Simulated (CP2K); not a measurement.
# CH3BO2 (SMILES OB1CO1) at PM6

What is the energy change on altering one bond length of CH3BO2 at PM6? 

The results are computed with CP2K 2026.2.

### Step 1. The structure to begin with

CH3BO2: 7 atoms, total charge 0, spin state singlet. SMILES: `OB1CO1`. The shape is that of a GFN2-xTB optimisation. This is one conformer, not always the lowest.

Bond lengths: O1–B2 1.325 Å, B2–C3 1.516 Å, B2–O4 1.328 Å, C3–O4 1.484 Å, O1–H5 0.957 Å, C3–H6 1.083 Å, C3–H7 1.083 Å. Some angles: O1–B2–C3 156.4°, O1–B2–O4 141.1°, C3–B2–O4 62.5°, B2–C3–O4 52.5°, B2–O4–C3 65.0°, B2–O1–H5 117.7°, B2–C3–H6 123.3°, B2–C3–H7 123.2°, O4–C3–H6 111.5°, O4–C3–H7 111.4°.

### Step 2. The energy at PM6

Contents of molecule.xyz:

```xyz
7

O     -1.462170     0.392320    -0.989890
B     -0.471500    -0.132090    -0.282650
C      0.805850    -0.129380     0.532900
O     -0.023160    -1.301460     0.158670
H     -1.466130     1.340720    -1.114150
H      0.824970     0.015800     1.605990
H      1.792140    -0.185910     0.089120
```

Contents of calc.inp:

```
&GLOBAL
  PROJECT_NAME calc
  RUN_TYPE ENERGY
  PRINT_LEVEL MEDIUM
&END GLOBAL

&FORCE_EVAL
  METHOD Quickstep
  &DFT
    CHARGE 0
    MULTIPLICITY 1
    # Quickstep
    &QS
      METHOD PM6
      EPS_DEFAULT 1.0E-10
      &SE
        &COULOMB
          CUTOFF [angstrom] 50
          RC_RANGE [angstrom] 0
        &END COULOMB
        &EXCHANGE
          CUTOFF [angstrom] 50
          RC_RANGE [angstrom] 0
        &END EXCHANGE
      &END SE
    &END QS
    # cluster boundary conditions
    &POISSON
      PERIODIC NONE
      POISSON_SOLVER ANALYTIC
    &END POISSON
    &SCF
      SCF_GUESS ATOMIC
      EPS_SCF 1.0E-06
      MAX_SCF 30
      &OT ON
        MINIMIZER DIIS
        PRECONDITIONER FULL_SINGLE_INVERSE
      &END OT
      &OUTER_SCF
        EPS_SCF 1.0E-06
        MAX_SCF 10
      &END OUTER_SCF
    &END SCF
    # extra output
    &PRINT
      &MOMENTS
        PERIODIC F
        REFERENCE COM
        MAX_MOMENT 1
      &END MOMENTS
      &MO_CUBES
        NLUMO 5
        NHOMO -1
        WRITE_CUBE F
      &END MO_CUBES
      &HIRSHFELD OFF
      &END HIRSHFELD
    &END PRINT
  &END DFT
  # structure
  &SUBSYS
    # box in angstrom
    &CELL
      ABC [angstrom] 19.3 18.6 18.7
      PERIODIC NONE
    &END CELL
    &TOPOLOGY
      COORD_FILE_NAME molecule.xyz
      COORD_FILE_FORMAT XYZ
      &CENTER_COORDINATES
      &END CENTER_COORDINATES
    &END TOPOLOGY
  &END SUBSYS
&END FORCE_EVAL
```

The run is started by

```sh
OMP_NUM_THREADS=1 cp2k.psmp calc.inp > calc.out
```

What it wrote:

```text
CP2K| version string:                                       CP2K version 2026.2
[...]
 GLOBAL| Method name                                                        CP2K
[...]
 GLOBAL| Run type                                                         ENERGY
[...]
                             - Atoms:                                          7
[...]
                             - Spherical basis functions:                     19
[...]
 Number of electrons:                                                         22
[...]
     1 OT DIIS     0.80E-01    0.0     0.44069666       -24.5602208334 -2.46E+01
[...]
    15 OT DIIS     0.80E-01    0.0     0.00000094       -29.4671501109 -1.36E-10
  *** SCF run converged in    15 steps ***
  Core-core repulsion energy [eV]:                           1228.30509396582920
  Core Hamiltonian energy [eV]:                             -1337.32313389770661
  Two-electron integral energy [eV]:                        -1385.64778578674282
  Electronic energy [eV]:                                   -2030.14702679107813
  Total energy [eV]:                                         -801.84193282524893
  Atomic reference energy [eV]:                               797.97208776514378
  Heat of formation [kcal/mol]:                               -89.24075418112041
[...]
 SE_DIPOLE| Moment [Debye]         -0.33525731      -3.07299699       0.18179183
 SE_DIPOLE| Derivative [a.u.]       0.00000000       0.00000000       0.00000000
 *** WARNING in qs_scf_post_se.F:140 :: Printing of MO cube files not ***
 *** implemented for Semi-Empirical method.                           ***
 ENERGY| Total FORCE_EVAL ( QS ) energy [hartree]            -29.467150110855297
[...]
```

It took 1.1 s on 1 thread of AMD EPYC 9R45 (Zen 5), shared host; peak memory 0.19 GiB.

### Step 3. The distorted shape

Contents of molecule.xyz:

```xyz
7

O     -1.363074     0.339864    -0.919146
B     -0.471500    -0.132090    -0.282650
C      0.805850    -0.129380     0.532900
O     -0.023160    -1.301460     0.158670
H     -1.367034     1.288264    -1.043406
H      0.824970     0.015800     1.605990
H      1.792140    -0.185910     0.089120
```

Contents of gas.inp:

```
&GLOBAL
   PROJECT_NAME gas
   RUN_TYPE ENERGY
   PRINT_LEVEL MEDIUM
&END GLOBAL

&FORCE_EVAL
   METHOD QUICKSTEP
   &DFT
      # Quickstep
      &QS
         METHOD PM6
         EPS_DEFAULT 1.0E-10
         &SE
            &COULOMB
               CUTOFF [angstrom] 50
               RC_RANGE [angstrom] 0
            &END COULOMB
            &EXCHANGE
               CUTOFF [angstrom] 50
               RC_RANGE [angstrom] 0
            &END EXCHANGE
         &END SE
      &END QS
      # isolated system
      &POISSON
         PERIODIC NONE
         POISSON_SOLVER ANALYTIC
      &END POISSON
      # self-consistent field
      &SCF
         SCF_GUESS ATOMIC
         EPS_SCF 1.0E-06
         MAX_SCF 30
         &OT
            MINIMIZER DIIS
            PRECONDITIONER FULL_SINGLE_INVERSE
         &END OT
         &OUTER_SCF
            EPS_SCF 1.0E-06
            MAX_SCF 10
         &END OUTER_SCF
      &END SCF
      &PRINT
         &MOMENTS
            PERIODIC F
            REFERENCE COM
            MAX_MOMENT 1
         &END MOMENTS
         &MO_CUBES
            NLUMO 5
            NHOMO -1
            WRITE_CUBE F
         &END MO_CUBES
         &HIRSHFELD OFF
         &END HIRSHFELD
      &END PRINT
   &END DFT
   # structure
   &SUBSYS
      &CELL
         ABC 19.2 18.6 18.6
         PERIODIC NONE
      &END CELL
      &TOPOLOGY
         COORD_FILE_NAME molecule.xyz
         COORD_FILE_FORMAT XYZ
         &CENTER_COORDINATES
         &END CENTER_COORDINATES
      &END TOPOLOGY
   &END SUBSYS
&END FORCE_EVAL
```

The run is started by

```sh
OMP_NUM_THREADS=1 cp2k.psmp gas.inp > gas.out
```

What it wrote:

```text
CP2K| version string:                                       CP2K version 2026.2
[...]
 GLOBAL| Method name                                                        CP2K
[...]
 GLOBAL| Run type                                                         ENERGY
[...]
                             - Atoms:                                          7
[...]
                             - Spherical basis functions:                     19
[...]
 Number of electrons:                                                         22
[...]
     1 OT DIIS     0.80E-01    0.0     0.44332575       -24.3894666109 -2.44E+01
[...]
    17 OT DIIS     0.80E-01    0.0     0.00000055       -29.4428562269 -6.38E-11
  *** SCF run converged in    17 steps ***
  Core-core repulsion energy [eV]:                           1254.93485951844286
  Core Hamiltonian energy [eV]:                             -1338.00868160082791
  Two-electron integral energy [eV]:                        -1436.21408108406445
  Electronic energy [eV]:                                   -2056.11572214285979
  Total energy [eV]:                                         -801.18086262441727
  Atomic reference energy [eV]:                               797.97208776514378
  Heat of formation [kcal/mol]:                               -73.99611198676899
[...]
 SE_DIPOLE| Moment [Debye]          0.16296174      -3.41549197       0.54719780
 SE_DIPOLE| Derivative [a.u.]       0.00000000       0.00000000       0.00000000
 *** WARNING in qs_scf_post_se.F:140 :: Printing of MO cube files not ***
 *** implemented for Semi-Empirical method.                           ***
 ENERGY| Total FORCE_EVAL ( QS ) energy [hartree]            -29.442856226930964
[...]
```

It took 1.2 s on 1 thread of AMD EPYC 9R45 (Zen 5), shared host; peak memory 0.19 GiB.

### Step 4. What came out

At PM6:

| quantity | value |
| --- | --- |
| first shape: total energy | -29.46715 Eh |
| first shape: dipole moment | 3.10 D |
| first shape: heat of formation | -89.2 kcal/mol |
| distorted shape: total energy | -29.44286 Eh |
| distorted shape: dipole moment | 3.46 D |
| distorted shape: heat of formation | -74.0 kcal/mol |
| energy change with the O1–B2 bond shortened from 1.325 to 1.193 Å | 0.661 eV |

What this shows: With the O1–B2 bond shortened from 1.325 to 1.193 Å the energy rises by 0.66 eV (63.8 kJ/mol). The first shape isn't relaxed at this level, so the change isn't measured from a minimum.
